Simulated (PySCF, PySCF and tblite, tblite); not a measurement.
# C6H8O3: a path driven as rotation about a bond, and NMR exchange

How fast is rotation about a bond in C6H8O3 (`C=C/C(O)=C\C(=O)OC`), and when do the exchanging lines merge?

Computed with tblite 0.8.0 (tight binding) and PySCF 2.14.0 (DFT, with response routines of our own); each step states its level. Atoms count from 0 throughout.

## 1. The starting structure

17 atoms, charge 0, multiplicity 1; geometry from: force field or distance geometry start.

Bonds of the start (Å): C0–C1 1.33, C0–H10 1.09, C0–H9 1.09, C1–C2 1.46, C1–H11 1.08, C2–C4 1.33, C2–O3 1.39, C4–C5 1.48, C4–H13 1.09, C5–O6 1.22, C5–O7 1.36, C8–H14 1.08, C8–H15 1.11, C8–H16 1.10, O3–H12 0.97, O7–C8 1.42.

## 2. GFN2-xTB relaxation, start minimum

The job: settings as JSON, then the geometry in Å.

```
{"job": {"xc": "GFN2-xTB", "basis": "xTB", "kind": "relax"}, "charge": 0, "multiplicity": 1}
C     -3.074400     1.396000     0.208800
C     -1.816700     0.978500     0.161200
C     -1.385500    -0.396200    -0.077600
O     -2.458600    -1.252600    -0.295500
C     -0.133100    -0.849700    -0.118400
C      1.106000    -0.065500     0.067300
O      1.200200     1.129500     0.301400
O      2.159800    -0.923800    -0.058000
C      3.438700    -0.319000     0.102800
H     -3.924900     0.726600     0.054200
H     -3.312300     2.439900     0.403400
H     -1.044600     1.717300     0.344900
H     -2.126500    -2.154300    -0.439800
H      0.050900    -1.900200    -0.327300
H      4.194000    -1.080000    -0.020500
H      3.527500     0.109300     1.118400
H      3.592600     0.456000    -0.658300
```

Command:

```
OMP_NUM_THREADS=1 python ens_run.py task.json out
```

One launch serves the whole session.

The program printed:

```text
step      E/eV     max force
  0    -791.29752    2.119
  1    -791.35758    1.204
  2    -791.38282    0.397
  3    -791.38995    0.396
  4    -791.39609    0.235
  5    -791.40288    0.166
  6    -791.40667    0.174
  7    -791.40886    0.135
  8    -791.41012    0.107
  9    -791.41136    0.095
 10    -791.41265    0.101
 11    -791.41349    0.074
 12    -791.41422    0.088
 13    -791.41483    0.078
 14    -791.41532    0.055
 15    -791.41562    0.036
 16    -791.41580    0.028
 17    -791.41596    0.035
 18    -791.41614    0.030
 19    -791.41634    0.040
 20    -791.41652    0.036
 21    -791.41668    0.032
 22    -791.41685    0.033
 23    -791.41706    0.037
 24    -791.41730    0.036
 25    -791.41755    0.041
 26    -791.41779    0.045
 27    -791.41804    0.053
 28    -791.41829    0.049
 29    -791.41849    0.033
 30    -791.41862    0.034
 31    -791.41871    0.029
 32    -791.41878    0.023
 33    -791.41883    0.018
 34    -791.41887    0.013
 35    -791.41890    0.014
 36    -791.41894    0.015
 37    -791.41897    0.013
 38    -791.41900    0.011
 39    -791.41901    0.010
 40    -791.41902    0.011
 41    -791.41904    0.008
 42    -791.41904    0.006
 43    -791.41905    0.006
 44    -791.41905    0.006
 45    -791.41906    0.006
 46    -791.41906    0.007
 47    -791.41907    0.006
 48    -791.41907    0.003
 49    -791.41907    0.003
```

The energy fell by 0.122 eV, and the atoms moved 0.06 Å (root mean square).

## 3. Relaxed scan, rotation

The job: settings as JSON, then the geometry in Å.

```
{"job": {"xc": "GFN2-xTB", "basis": "xTB", "coordinate": [["t", [4, 5, 7, 8], 0.5], ["t", [6, 5, 7, 8], 0.5]], "kind": "drive"}, "charge": 0, "multiplicity": 1}
C     -3.024602     1.405499     0.212329
C     -1.768188     0.973864     0.171046
C     -1.416444    -0.413740    -0.085785
O     -2.463475    -1.242324    -0.282958
C     -0.145093    -0.877080    -0.131152
C      1.068551    -0.099668     0.062409
O      1.170295     1.083351     0.294898
O      2.148350    -0.906253    -0.055222
C      3.406824    -0.276680     0.111820
H     -3.853998     0.736469     0.054672
H     -3.256975     2.438327     0.404607
H     -0.929478     1.633746     0.327388
H     -2.154453    -2.142974    -0.446864
H      0.035211    -1.926092    -0.328075
H      4.155857    -1.054171    -0.015322
H      3.480446     0.168908     1.106497
H      3.540176     0.510851    -0.633358
```

The program printed:

```text
point  coordinate     E/eV
  0    -75.600     -791.38134
  1    -61.100     -791.27825
  2    -46.200     -791.15589
  3    -31.100     -791.01690
  4    -15.700     -790.90374
  5     -0.200     -790.84833
  6     15.200     -790.84883
  7     30.400     -790.88440
  8     45.300     -790.92331
  9     60.200     -790.95379
 10     75.100     -791.04834
 11     89.800     -791.04215
```

The highest point is number 5, 12.3 kcal/mol above the first.

## 4. Nudged elastic band, leg 1

Changed since step 3:

```diff
@@ -1,2 +1,2 @@
-{"job": {"xc": "GFN2-xTB", "basis": "xTB", "coordinate": [["t", [4, 5, 7, 8], 0.5], ["t", [6, 5, 7, 8], 0.5]], "kind": "drive"}, "charge": 0, "multiplicity": 1}
+{"job": {"xc": "GFN2-xTB", "basis": "xTB", "kind": "neb"}, "charge": 0, "multiplicity": 1}
 C     -3.024602     1.405499     0.212329
```

The program printed:

```text
image   E - E0 / eV
  0       0.0000
  1       0.0774
  2       0.3506
  3       0.5761
  4       0.4521
  5       0.3643
  6       0.3531
```

The highest point is number 3, 13.3 kcal/mol above the first.

## 5. Saddle search, leg 1

The job: settings as JSON, then the geometry in Å.

```
{"job": {"xc": "GFN2-xTB", "basis": "xTB", "kind": "saddle"}, "charge": 0, "multiplicity": 1}
C     -3.015254     1.305360     0.241219
C     -1.734604     1.030085     0.012382
C     -1.213527    -0.325945    -0.037891
O     -2.108853    -1.292006     0.242165
C      0.080139    -0.630453    -0.319098
C      1.120173     0.303046    -0.707273
O      1.001160     1.483151    -0.915163
O      2.349334    -0.315644    -0.902026
C      3.086585    -0.544468     0.279621
H     -3.741559     0.524554     0.393833
H     -3.370716     2.320154     0.279474
H     -1.005125     1.806101    -0.156893
H     -1.705579    -2.167106     0.165878
H      0.385691    -1.670259    -0.305388
H      3.969010    -1.108408    -0.016949
H      2.509483    -1.121534     1.011731
H      3.393641     0.403371     0.734377
```

The program printed:

```text
step      E/eV     max force
  0    -790.84292   0.0126
  1    -790.84436   0.1365
  2    -790.84375   0.0231
  3    -790.84438   0.0287
  4    -790.84464   0.0265
  5    -790.84468   0.0042
  6    -790.84469   0.0010
lowest wavenumbers (cm-1): -122.7 44.5 89.8 136.6 148.1 176.8
```

Point group C1; 1 imaginary mode, 123i cm⁻¹, carried by C8, O7, O6, H16. Steps downhill from it reached both ends.

## 6. Shieldings, start: PBE0/pcSseg-1 in chloroform

The job: settings as JSON, then the geometry in Å.

```
{"job": {"kind": "nmr", "xc": "PBE0", "basis": "pcSseg-1", "solvent": "chloroform", "pop": false}, "charge": 0, "multiplicity": 1}
C     -3.024602     1.405499     0.212329
C     -1.768188     0.973864     0.171046
C     -1.416444    -0.413740    -0.085785
O     -2.463475    -1.242324    -0.282958
C     -0.145093    -0.877080    -0.131152
C      1.068551    -0.099668     0.062409
O      1.170295     1.083351     0.294898
O      2.148350    -0.906253    -0.055222
C      3.406824    -0.276680     0.111820
H     -3.853998     0.736469     0.054672
H     -3.256975     2.438327     0.404607
H     -0.929478     1.633746     0.327388
H     -2.154453    -2.142974    -0.446864
H      0.035211    -1.926092    -0.328075
H      4.155857    -1.054171    -0.015322
H      3.480446     0.168908     1.106497
H      3.540176     0.510851    -0.633358
```

The program printed:

```text
coarse grid: 14736 points
cycle   1  E = -458.2806288674  dE =  1.544e+00  |g| = 9.955e-01  |ddm| = 3.822e+00
cycle   2  E = -457.9897509193  dE =  2.909e-01  |g| = 1.612e+00  |ddm| = 1.993e+00
cycle   3  E = -458.4489213579  dE = -4.592e-01  |g| = 2.480e-01  |ddm| = 1.412e+00
cycle   4  E = -458.4600591756  dE = -1.114e-02  |g| = 8.424e-02  |ddm| = 2.164e-01
cycle   5  E = -458.4611863396  dE = -1.127e-03  |g| = 2.446e-02  |ddm| = 6.017e-02
cycle   6  E = -458.4613120967  dE = -1.258e-04  |g| = 5.401e-03  |ddm| = 2.165e-02
cycle   7  E = -458.4613172744  dE = -5.178e-06  |g| = 2.265e-03  |ddm| = 5.004e-03
final grid: 143848 points
cycle   8  E = -458.5456964947  dE = -2.345e-05  |g| = 1.459e-02  |ddm| = 3.430e-02
cycle   9  E = -458.5456392677  dE =  5.723e-05  |g| = 2.292e-02  |ddm| = 2.488e-02
cycle  10  E = -458.5457353905  dE = -9.612e-05  |g| = 1.866e-03  |ddm| = 1.602e-02
cycle  11  E = -458.5457361339  dE = -7.435e-07  |g| = 3.808e-04  |ddm| = 1.446e-03
cycle  12  E = -458.5457361574  dE = -2.343e-08  |g| = 1.733e-04  |ddm| = 3.694e-04
cycle  13  E = -458.5457361627  dE = -5.360e-09  |g| = 5.140e-05  |ddm| = 1.414e-04
cycle  14  E = -458.5457361633  dE = -5.601e-10  |g| = 1.235e-05  |ddm| = 5.132e-05
converged SCF energy = -458.5457361633

GIAO shielding tensors (ppm)
atom      isotropic    diamagn.    paramagn.     s11        s22        s33       span
  0 C       53.514     251.377    -197.863    -63.940     46.554    177.928    241.868
  1 C       51.740     255.103    -203.363    -67.141     57.135    165.227    232.368
  2 C       14.153     255.763    -241.610    -92.385     19.714    115.131    207.516
  3 O      197.799     390.218    -192.419    119.112    231.141    243.145    124.034
  4 C       88.770     259.322    -170.552     19.878    113.890    132.540    112.662
  5 C       11.909     252.779    -240.870    -79.822     41.772     73.776    153.598
  6 O      -50.619     406.739    -457.358   -300.732   -176.652    325.527    626.259
  7 O      141.856     401.732    -259.876    -33.593    210.719    248.443    282.036
  8 C      133.634     242.525    -108.891    103.829    119.192    177.882     74.053
  9 H       25.100      29.454      -4.354     21.848     23.635     29.817      7.969
 10 H       25.461      28.232      -2.771     22.969     24.724     28.690      5.722
 11 H       23.306      32.944      -9.638     18.596     21.290     30.032     11.436
 12 H       26.080      32.823      -6.743     19.414     24.559     34.266     14.852
 13 H       26.434      34.601      -8.167     22.512     25.440     31.351      8.839
 14 H       27.832      26.754       1.078     24.058     26.241     33.198      9.140
 15 H       27.737      28.071      -0.333     24.013     25.630     33.570      9.557
 16 H       27.729      28.169      -0.440     24.010     25.630     33.547      9.537
```

Wall time 22 s (1 thread of Arm Neoverse V2, shared host); peak memory 0.96 GiB.

This run: HOMO -6.96 eV, LUMO -1.68 eV; dipole 2.55 D.

(Continued in part 2 of 2.)
